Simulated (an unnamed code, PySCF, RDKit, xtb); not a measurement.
# Which structure has the formula Si2H5O2?

Given the formula Si2H5O2 (odd number of electrons) and nothing else, which arrangement of the atoms is the most stable in the gas at 1000 K, and what are its properties?

The funnel: GFN2-xTB relaxations, single points with a density functional, relaxations at PBE0-D3(BJ)/def2-SVP, harmonic vibrations, and a last energy at a higher level. All values are calculated.

5 further runs of the same task are left out: 5 set aside as unsound or not needed.

**1. Candidates**

A program enumerates the bonding patterns with one Lewis structure each (two rings at most, one unusual centre or charged pair), with their diastereomers. O–O, O–halogen and N–halogen bonds and N–N–N chains are not drawn. That gives 12 candidates.

```
label                SMILES     spin
 c016      [O][SiH2][SiH2]O  doublet
 c089         O[SiH][SiH2]O  doublet
 c207   [OH2+][SiH-]O[SiH2]  doublet
 c210       O[SiH](O)[SiH2]  doublet
 c263    O[SiH][SiH-][OH2+]  doublet
 c296    O[SiH][OH+][SiH2-]  doublet
 c412         O[SiH]O[SiH3]  doublet
 c466        O[SiH2]O[SiH2]  doublet
 c546      [O][SiH2]O[SiH3]  doublet
 c597  O[Si-]([OH2+])[SiH2]  doublet
 c757     [O][SiH](O)[SiH3]  doublet
 c952        O[Si](O)[SiH3]  doublet
```

Candidates are built by distance geometry, with a force field where one applies, in up to four conformers (letters a to d). 8 starts with atoms placed at random are added, to find patterns that the rules miss.

**2. Cheap relaxation of all starts**

All 42 starts are relaxed the same way. One of them, c864 (atoms placed at random), in full:

Contents of start.xyz:

```xyz
9
c864
O     -1.336480     1.323900    -1.471380
O     -1.547960     0.170120    -1.001740
Si    -0.169480    -0.687040    -1.103050
Si    -0.932560     0.855360     0.326470
H      0.384800    -1.404860    -1.997870
H      1.105610    -0.550810    -1.742410
H      1.777440    -0.572240    -0.894190
H      0.726520     1.256720     1.374850
H     -2.199450    -0.411950    -0.674330
```

Launch:

```sh
$ xtb start.xyz --gfn 2 --opt --uhf 1
```

Log, shortened:

```text
* xtb version 6.7.1
[...]
          :  # basis functions                  33          :
[...]
          :  # electrons                        25          :
[...]
          :  Hamiltonian                  GFN2-xTB          :
[...]
          :  net charge                          0          :
          :  unpaired electrons                  1          :
[...]
   *** convergence criteria satisfied after 16 iterations ***
[...]
   *** GEOMETRY OPTIMIZATION CONVERGED AFTER 46 ITERATIONS ***
[...]
   *** convergence criteria satisfied after 3 iterations ***
[...]
         ::                     SUMMARY                     ::
         :::::::::::::::::::::::::::::::::::::::::::::::::::::
         :: total energy             -14.152527451361 Eh    ::
         :: gradient norm              0.000509945768 Eh/a0 ::
         :: HOMO-LUMO gap              1.760697382038 eV    ::
         ::.................................................::
         :: SCC energy               -14.278147723790 Eh    ::
         :: -> isotropic ES            0.061170394483 Eh    ::
         :: -> anisotropic ES          0.015143062114 Eh    ::
         :: -> anisotropic XC         -0.001682622731 Eh    ::
         :: -> dispersion             -0.005503437001 Eh    ::
         :: repulsion energy           0.125620272429 Eh    ::
         :: add. restraining           0.000000000000 Eh    ::
         :: total charge              -0.000000000000 e     ::
         :::::::::::::::::::::::::::::::::::::::::::::::::::::
[...]
        13        1.0000           -0.2869316              -7.8078 (HOMO)
        14                         -0.2222271              -6.0471 (LUMO)
[...]
     #   Z          covCN         q      C6AA      α(0)
     1   8          0.771    -0.409    21.902     6.273
     2   8          1.576    -0.482    22.567     6.410
     3  14          2.649     0.385   180.256    29.482
     4  14          2.647     0.378   180.580    29.509
     5   1          0.919    -0.069     4.581     3.347
     6   1          0.796    -0.008     3.259     2.837
     7   1          0.796     0.008     2.987     2.716
     8   1          0.918    -0.100     5.562     3.688
     9   1          0.808     0.297     0.730     1.342
[...]
     #   Z sym  total        # sym  WBO       # sym  WBO       # sym  WBO
 ---------------------------------------------------------------------------
     1   8      2.298 --     4      2.185
     2   8      2.190 --     3      1.226     9      0.891
     3  14      3.334 --     2      1.226     4      1.083     5      0.882
     4  14      4.253 --     1      2.185     3      1.083     8      0.878
     5   1      0.995 --     3      0.882
     6   1      1.000 --     7      0.989
     7   1      1.000 --     6      0.989
     8   1      0.990 --     4      0.878
     9   1      0.912 --     2      0.891
 ---------------------------------------------------------------------------
[...]
molecular dipole:
                 x           y           z       tot (Debye)
 q only:        0.223      -0.941       0.177
   full:        0.449      -1.150       0.073       3.143
molecular quadrupole (traceless):
[...]
          | TOTAL ENERGY              -14.152527451361 Eh   |
          | GRADIENT NORM               0.000509945768 Eh/α |
          | HOMO-LUMO GAP               1.760697382038 eV   |
           -------------------------------------------------
[...]
```

**3. The minima found**

42 of the 42 relaxations converged; 15 ended on a minimum already found. 27 distinct structures remain, the lowest 22 here:

```
label   start                SMILES after     spin  energy (kcal/mol)           note
c466c   drawn              O[SiH2]O[SiH2]  doublet                0.0               
c466b   drawn              O[SiH2]O[SiH2]  doublet                0.1               
c412a   drawn               O[SiH]O[SiH3]  doublet                2.8               
c546c   drawn        [O][SiH2][O][SiH3] ‡  doublet                9.7               
c207c   drawn  [H][H].[O][SiH][O][SiH2] ‡  doublet               20.0     fell apart
c016b   drawn       [O][SiH2][SiH2][OH] ‡  doublet               23.1               
c757a   drawn      [O][SiH]([OH])[SiH3] ‡  doublet               29.9               
 c779  random      [OH][SiH2].[O][SiH2] ‡  doublet               30.8     fell apart
 c536  random       [O][SiH][OH].[SiH3] ‡  doublet               36.9     fell apart
c089c   drawn               O[SiH][SiH2]O  doublet               37.3               
c296b   drawn               O[SiH][SiH2]O  doublet               37.7  bonds changed
c210a   drawn             O[SiH](O)[SiH2]  doublet               38.8               
c089b   drawn               O[SiH][SiH2]O  doublet               38.9               
 c735  random       [OH][SiH3].[O][SiH] ‡  doublet               39.7     fell apart
c089a   drawn               O[SiH][SiH2]O  doublet               40.1               
 c378  random               O[SiH][SiH2]O  doublet               41.5               
c952b   drawn              O[Si](O)[SiH3]  doublet               41.5               
 c864  random  [H][H].[O][SiH][SiH][OH] ‡  doublet               53.6     fell apart
c207a   drawn              O.[SiH]O[SiH2]  doublet               77.0     fell apart
c207b   drawn              O.[SiH]O[SiH2]  doublet               77.1     fell apart
c597b   drawn               O.O[Si][SiH2]  doublet               92.5     fell apart
c263b   drawn               O.O[SiH][SiH]  doublet               92.5     fell apart
```

‡ marks the bonded skeleton alone, with all bonds drawn single: no Lewis structure was assigned that passes a check against the bond lengths.

GFN2-xTB has no spin polarisation, so it can't rank spin states and is rough for open shells.

**4. Screening with a density functional**

A choice of the minima (the low ones first, few conformers of a pattern, up to a cap) and the lowest that fell apart get a single point at r2SCAN-D4/def2-SVP on the tight-binding geometry, and one at HF/STO-3G for comparison. The first, c466c:

Contents of input.yaml:

```yaml
crystal:
  periodic: [false, false, false]
  atoms:
    - {symbol: O, position_ang: [0.610069, 2.360706, -0.375231]}
    - {symbol: O, position_ang: [-0.383022, 0.023806, 0.321629]}
    - {symbol: Si, position_ang: [0.950949, 0.787663, -0.199856]}
    - {symbol: Si, position_ang: [-1.215532, -1.254432, 0.873263]}
    - {symbol: H, position_ang: [0.038855, 2.815481, 0.237327]}
    - {symbol: H, position_ang: [1.272134, 0.331025, -1.539705]}
    - {symbol: H, position_ang: [1.983829, 0.573666, 0.809637]}
    - {symbol: H, position_ang: [-0.985351, -1.340629, 2.310072]}
    - {symbol: H, position_ang: [-0.847032, -2.438270, 0.109504]}
basis:
  gaussian:
    orbitals: def2-SVP
hamiltonian:
  xc: {name: r2SCAN}
  dispersion: d4
magnetization:
  spin_polarized: true
  initial_magnetization: 1
scf:
  lower_state_search: off
```

Launch:

```sh
$ dft run input.yaml --threads 2 --pin off --max-ram 4350MiB --events-out events.jsonl --progress --plain --runs-dir runs
```

Log, shortened:

```text
Warning: RAYON_NUM_THREADS=2 ignored (pool sized by the plan → 2); use --threads N
Functional definition: r2SCAN
  name "r2SCAN"
[...]
968 factors; their error is unknown
[...]
mean field -19920.53803114 eV, -732.0662700188 hartree, gradient 3.5e-6 eV, S^2 0.752357; 0 other end points of the search recorded, 0 dependent functions left out
reference -19920.53804350 eV, -732.0662704731 hartree; 25, 24 occupied and 64, 65 virtual orbitals, 968 factors
Total energy: -19920.58343458 eV, -732.0679385644 hartree
Checks for a lower state left out: stability, starts, cluster_reference, orbital_swaps, neighbouring_geometries, increment
```

Run time: 2.8 s. Hardware: 2 threads of Arm Neoverse V1, shared host.

Relative energies in kcal/mol, each column from its lowest structure that stays in one piece:

```
label                  SMILES     spin  GFN2-xTB  HF/STO-3G  r2SCAN-D4/def2-SVP
c466c          O[SiH2]O[SiH2]  doublet       0.0        0.1                 0.0
c466b          O[SiH2]O[SiH2]  doublet       0.1        0.0                 0.5
c412a           O[SiH]O[SiH3]  doublet       2.8        2.2                 2.9
c546c    [O][SiH2][O][SiH3] ‡  doublet       9.7        8.2                37.0
c757a  [O][SiH]([OH])[SiH3] ‡  doublet      29.9       29.9                43.2
c016b   [O][SiH2][SiH2][OH] ‡  doublet      23.1       35.5                50.2
```

‡ marks the bonded skeleton alone, with all bonds drawn single: no Lewis structure was assigned that passes a check against the bond lengths.

**5. Third filter: density-functional geometries**

3 candidates are relaxed at PBE0-D3(BJ)/def2-SVP (chosen among the lowest in one piece). The first, c466c:

Changes to input.yaml since step 4:

```diff
@@ -15,5 +15,2 @@
     orbitals: def2-SVP
-hamiltonian:
-  xc: {name: r2SCAN}
-  dispersion: d4
 magnetization:
@@ -21,3 +18,6 @@
   initial_magnetization: 1
-scf:
-  lower_state_search: off
+hamiltonian:
+  xc: {name: PBE0}
+  dispersion: d3bj
+relax:
+  f_tol: 0.003
```

Launch:

```sh
$ dft run input.yaml --threads 2 --pin off --max-ram 4350MiB --events-out events.jsonl --progress --plain --runs-dir runs
```

Log, shortened:

```text
Warning: RAYON_NUM_THREADS=2 ignored (pool sized by the plan → 2); use --threads N
[...]
Functional definition: PBE0
  name "PBE0"
[...]
890 factors; integrals over basis functions are off by at most 6.2e-4 eV
[...]
mean field -19912.83824843 eV, -731.7833082232 hartree, gradient 2.3e-5 eV, S^2 0.751446; 0 other end points of the search recorded, 0 dependent functions left out
[...]
reference -19912.83827722 eV, -731.7833092812 hartree; 25, 24 occupied and 64, 65 virtual orbitals, 890 factors
relax step   1: F+E_penalty+E_count = -19912.99826654 eV  Δ(F+E_penalty+E_count) = +0.000e0 eV  max|allowed force component| = 1.076e0 eV/Å  Δτ_max = 0.0000 Å  (25 SCF iters, accepted)
[...]
relax step  10: F+E_penalty+E_count = -19913.20255935 eV  Δ(F+E_penalty+E_count) = -6.185e-3 eV  max|allowed force component| = 8.627e-2 eV/Å  Δτ_max = 0.0728 Å  (26 SCF iters, accepted)
[...]
Total energy: -19913.21674083 eV, -731.7972175625 hartree
Atom 0 at     0.235331     2.138923    -0.603168 Å, force    -0.000913     0.000764    -0.001132 eV/Å
Atom 1 at     0.152945    -0.154170     0.901923 Å, force    -0.000526     0.000258     0.000351 eV/Å
Atom 2 at     1.063757     0.792013    -0.111370 Å, force     0.001811    -0.001160     0.000482 eV/Å
Atom 3 at    -1.232275    -1.071734     0.981149 Å, force     0.000289    -0.000930    -0.000614 eV/Å
Atom 4 at     0.049993     2.808465     0.061593 Å, force    -0.000245     0.000189     0.000646 eV/Å
Atom 5 at     1.376587     0.046819    -1.357018 Å, force     0.000063     0.000208    -0.000061 eV/Å
Atom 6 at     2.284348     1.154881     0.659919 Å, force    -0.000227    -0.000211    -0.000374 eV/Å
Atom 7 at    -1.174036    -1.888778     2.234030 Å, force    -0.000297     0.000076     0.000097 eV/Å
Atom 8 at    -1.331752    -1.967403    -0.220420 Å, force     0.000045     0.000806     0.000604 eV/Å
Dipole moment:    -0.034197     0.149665     0.164813 e Å
```

Run time: 1.7 min. Hardware: 2 threads of Arm Neoverse V1, shared host.

Energy change by step (eV): 0.0000, -0.1352, -0.1576, -0.1650, -0.1660, -0.1771, -0.1888, -0.1981, -0.1981, -0.2043, -0.2081, -0.2121, -0.2128, -0.2130, -0.2145, -0.2155, -0.2163, -0.2165, -0.2144, -0.2155, -0.2166, -0.2170, -0.2172, -0.2175, -0.2179, -0.2180, -0.2181, -0.2182, -0.2183, -0.2183.

After the run. Bond lengths: O1–Si3 1.656 Å, O2–Si3 1.659 Å, O2–Si4 1.663 Å, O1–H5 0.962 Å, Si3–H6 1.485 Å, Si3–H7 1.489 Å, Si4–H8 1.497 Å, Si4–H9 1.502 Å. Some angles: O1–Si3–O2 111.8°, Si3–O2–Si4 143.2°, O1–Si3–H6 105.3°, O1–Si3–H7 111.5°, O2–Si3–H6 110.0°, O2–Si3–H7 105.8°, Si3–O1–H5 117.2°, O2–Si4–H8 108.0°, O2–Si4–H9 110.2°, H6–Si3–H7 112.6°.

**6. After refinement**

```csv
label,spin,r2SCAN-D4/def2-SVP (kcal/mol),"PBE0-D3(BJ)/def2-SVP, relaxed (kcal/mol)",time,note
c466b,doublet,0.5,0.0,65 s,same minimum as c466c
c466c,doublet,0.0,0.0,1.7 min,
c412a,doublet,2.9,1.8,2.8 min,
```

c466b: Bond lengths: O1–Si3 1.656 Å, O2–Si3 1.659 Å, O2–Si4 1.664 Å, O1–H5 0.962 Å, Si3–H6 1.489 Å, Si3–H7 1.485 Å, Si4–H8 1.497 Å, Si4–H9 1.502 Å. Some angles: O1–Si3–O2 111.7°, Si3–O2–Si4 143.2°, O1–Si3–H6 111.5°, O1–Si3–H7 105.3°, O2–Si3–H6 105.8°, O2–Si3–H7 110.0°, Si3–O1–H5 117.2°, O2–Si4–H8 108.0°, O2–Si4–H9 110.2°, H6–Si3–H7 112.6°.

c466c: Bond lengths: O1–Si3 1.656 Å, O2–Si3 1.659 Å, O2–Si4 1.663 Å, O1–H5 0.962 Å, Si3–H6 1.485 Å, Si3–H7 1.489 Å, Si4–H8 1.497 Å, Si4–H9 1.502 Å. Some angles: O1–Si3–O2 111.8°, Si3–O2–Si4 143.2°, O1–Si3–H6 105.3°, O1–Si3–H7 111.5°, O2–Si3–H6 110.0°, O2–Si3–H7 105.8°, Si3–O1–H5 117.2°, O2–Si4–H8 108.0°, O2–Si4–H9 110.2°, H6–Si3–H7 112.6°.

c412a: Bond lengths: O1–Si3 1.661 Å, O2–Si3 1.660 Å, O2–Si4 1.658 Å, O1–H5 0.962 Å, Si3–H6 1.499 Å, Si4–H7 1.493 Å, Si4–H8 1.490 Å, Si4–H9 1.494 Å. Some angles: O1–Si3–O2 110.0°, Si3–O2–Si4 148.5°, O1–Si3–H6 104.8°, O2–Si3–H6 109.8°, Si3–O1–H5 116.9°, O2–Si4–H7 110.2°, O2–Si4–H8 108.6°, O2–Si4–H9 110.3°, H7–Si4–H8 109.4°, H7–Si4–H9 109.0°.

**7. Vibrations and thermal terms**

The lowest few in one piece go on as finalists. Harmonic vibrations at PBE0-D3(BJ)/def2-SVP test each finalist and give the zero-point energy and the thermal terms. The first, c466c:

Contents of input.yaml:

```yaml
crystal:
  periodic: [false, false, false]
  atoms:
    - {symbol: O, position_ang: [0.235331, 2.138923, -0.603168]}
    - {symbol: O, position_ang: [0.152945, -0.154170, 0.901923]}
    - {symbol: Si, position_ang: [1.063757, 0.792013, -0.111370]}
    - {symbol: Si, position_ang: [-1.232275, -1.071734, 0.981149]}
    - {symbol: H, position_ang: [0.049993, 2.808465, 0.061593]}
    - {symbol: H, position_ang: [1.376587, 0.046819, -1.357018]}
    - {symbol: H, position_ang: [2.284348, 1.154881, 0.659919]}
    - {symbol: H, position_ang: [-1.174036, -1.888778, 2.234030]}
    - {symbol: H, position_ang: [-1.331752, -1.967403, -0.220420]}
basis:
  gaussian:
    orbitals: def2-SVP
magnetization:
  spin_polarized: true
  initial_magnetization: 1
scf:
  lower_state_search: off
phonons: {}
hamiltonian:
  xc: {name: PBE0}
  dispersion: d3bj
```

Launch:

```sh
$ dft run input.yaml --threads 2 --pin off --max-ram 4350MiB --events-out events.jsonl --progress --plain --runs-dir runs
```

Log, shortened:

```text
Warning: RAYON_NUM_THREADS=2 ignored (pool sized by the plan → 2); use --threads N
[... 2 set-up lines as earlier in the session ...]
[...]
898 factors; integrals over basis functions are off by at most 3.8e-4 eV
[...]
mean field -19913.05736579 eV, -731.7913606377 hartree, gradient 5.9e-6 eV, S^2 0.751430; 0 other end points of the search recorded, 0 dependent functions left out
[...]
reference -19913.05739444 eV, -731.7913616907 hartree; 25, 24 occupied and 64, 65 virtual orbitals, 898 factors
[...]
898 factors; integrals over basis functions are off by at most 3.8e-4 eV
mean field -19913.05732844 eV, -731.7913592652 hartree, gradient 2.2e-6 eV, S^2 0.751430; 0 other end points of the search recorded, 0 dependent functions left out
[...]
reference -19913.05735710 eV, -731.7913603183 hartree; 25, 24 occupied and 64, 65 virtual orbitals, 898 factors
[...]
898 factors; integrals over basis functions are off by at most 3.8e-4 eV
[...]
Atom 2 at     1.063757     0.792013    -0.111370 Å, force     0.001904    -0.001116     0.000621 eV/Å
Atom 3 at    -1.232275    -1.071734     0.981149 Å, force     0.000314    -0.000737    -0.000579 eV/Å
Atom 4 at     0.049993     2.808465     0.061593 Å, force    -0.000267     0.000164     0.000688 eV/Å
Atom 5 at     1.376587     0.046819    -1.357018 Å, force     0.000072     0.000246    -0.000091 eV/Å
Atom 6 at     2.284348     1.154881     0.659919 Å, force    -0.000211    -0.000223    -0.000337 eV/Å
Atom 7 at    -1.174036    -1.888778     2.234030 Å, force    -0.000330     0.000073     0.000123 eV/Å
Atom 8 at    -1.331752    -1.967403    -0.220420 Å, force     0.000009     0.000761     0.000598 eV/Å
Dipole moment:    -0.034198     0.149664     0.164806 e Å
Vibrations: 37.21 76.21 97.39 253.33 348.58 598.82 642.25 715.09 771.18 786.76 842.91 901.52 914.30 959.99 974.42 1087.78 2169.15 2212.96 2260.09 2283.32 3935.23 cm⁻¹, zero-point energy 1.417666 eV
Checks for a lower state left out: stability, starts, cluster_reference, orbital_swaps, neighbouring_geometries, increment
```

Run time: 86 s. Hardware: 2 threads of Arm Neoverse V1, shared host.

**8. Thermal terms of the finalists**

At 1000 K and 1 atm, ideal gas, rigid rotor and harmonic oscillator:

```
label          SMILES     spin  point group  lowest mode (cm⁻¹)  zero-point (kcal/mol)  G − E (kcal/mol)
c466c  O[SiH2]O[SiH2]  doublet           C1                  37                   32.7             -64.5
c412a   O[SiH]O[SiH3]  doublet           C1                  31                   32.6             -66.4
```

Chiral structures get −RT ln 2 for their mirror image.

**9. The final energy**

Each finalist gets a single point at CCSD(T)/def2-SVP + MP2/def2-TZVPP - MP2/def2-SVP.

c466c, CCSD(T)/def2-SVP:

Changes to input.yaml since step 7:

```diff
@@ -1 +1,3 @@
+basis:
+  gaussian: {orbitals: def2-SVP}
 crystal:
@@ -12,13 +14,4 @@
     - {symbol: H, position_ang: [-1.331752, -1.967403, -0.220420]}
-basis:
-  gaussian:
-    orbitals: def2-SVP
-magnetization:
-  spin_polarized: true
-  initial_magnetization: 1
-scf:
-  lower_state_search: off
-phonons: {}
-hamiltonian:
-  xc: {name: PBE0}
-  dispersion: d3bj
+magnetization: {spin_polarized: true, initial_magnetization: 1}
+correlation: {method: ccsd_t, frozen_orbitals: {H: 0, O: 1, Si: 5}}
+scf: {omitted_lower_state_checks: [cluster_reference]}
```

Launch:

```sh
$ dft run input.yaml --threads 2 --pin off --max-ram 4350MiB --events-out events.jsonl --progress --plain --runs-dir runs
```

Log, shortened:

```text
Warning: RAYON_NUM_THREADS=2 ignored (pool sized by the plan → 2); use --threads N
Functional definition: HF
  name "HF"
[...]
845 factors; integrals over basis functions are off by at most 1.0e-3 eV
[...]
mean field -19872.12623784 eV, -730.2871694297 hartree, gradient 2.6e-6 eV, S^2 0.752713; 0 other end points of the search recorded, 0 dependent functions left out
12 core orbitals not correlated: weight in the atoms' cores, before any rotation towards them, 1.000 or more for the frozen orbitals, at most 0.000 for the correlated occupied ones
reference -19872.12623784 eV, -730.2871694297 hartree; 13, 12 occupied and 64, 65 virtual orbitals, 845 factors
second order -14.89844876 eV of doubles, -0.00000000 eV of singles
cycle   1  -15.42581324 eV  change   -5.3e-1 eV  update   9.8e-2
[...]
cycle  10  -15.98152442 eV  change    8.0e-6 eV  update   1.4e-5
perturbative correction -0.34353101 eV, -0.0126245316 hartree
Total energy: -19888.45129327 eV, -730.8871041513 hartree
Checks for a lower state left out: cluster_reference
```

Wall time 11 s (2 threads of Arm Neoverse V1, shared host).

**10. c466c at MP2/def2-TZVPP**

Changes to input.yaml since step 9:

```diff
@@ -1,3 +1 @@
-basis:
-  gaussian: {orbitals: def2-SVP}
 crystal:
@@ -14,4 +12,10 @@
     - {symbol: H, position_ang: [-1.331752, -1.967403, -0.220420]}
-magnetization: {spin_polarized: true, initial_magnetization: 1}
-correlation: {method: ccsd_t, frozen_orbitals: {H: 0, O: 1, Si: 5}}
-scf: {omitted_lower_state_checks: [cluster_reference]}
+basis:
+  gaussian:
+    orbitals: def2-TZVPP
+magnetization:
+  spin_polarized: true
+  initial_magnetization: 1
+correlation:
+  method: mp2
+  frozen_orbitals: {H: 0, O: 1, Si: 5}
```

Launch:

```sh
$ dft run input.yaml --threads 2 --pin off --max-ram 4350MiB --events-out events.jsonl --progress --plain --runs-dir runs
```

Log:

```text
Warning: RAYON_NUM_THREADS=2 ignored (pool sized by the plan → 2); use --threads N
[... 2 set-up lines as earlier in the session ...]
  exchange = exact_x
  correlation = 0
1269 factors; integrals over basis functions are off by at most 1.2e-3 eV
mean field evaluation 1: about -19878.7071 eV, gradient 3.4e1 eV
mean field evaluation 2: about -19878.7109 eV, gradient 3.4e1 eV
mean field evaluation 4: about -19883.3095 eV, gradient 2.8e0 eV
mean field evaluation 8: about -19883.4005 eV, gradient 1.6e-1 eV
mean field -19883.40110586 eV, -730.7015131872 hartree, gradient 7.5e-6 eV, S^2 0.754025; 0 other end points of the search recorded, 0 dependent functions left out
12 core orbitals not correlated: weight in the atoms' cores, before any rotation towards them, 1.000 or more for the frozen orbitals, at most 0.000 for the correlated occupied ones
reference -19883.40110586 eV, -730.7015131872 hartree; 13, 12 occupied and 191, 192 virtual orbitals, 1269 factors
second order -19.05478351 eV of doubles, -0.00000000 eV of singles
Total energy: -19902.45588937 eV, -731.4017635652 hartree
```

Run time: 5.1 s. Hardware: 2 threads of Arm Neoverse V1, shared host.

(Part 1 of 2 ends here.)
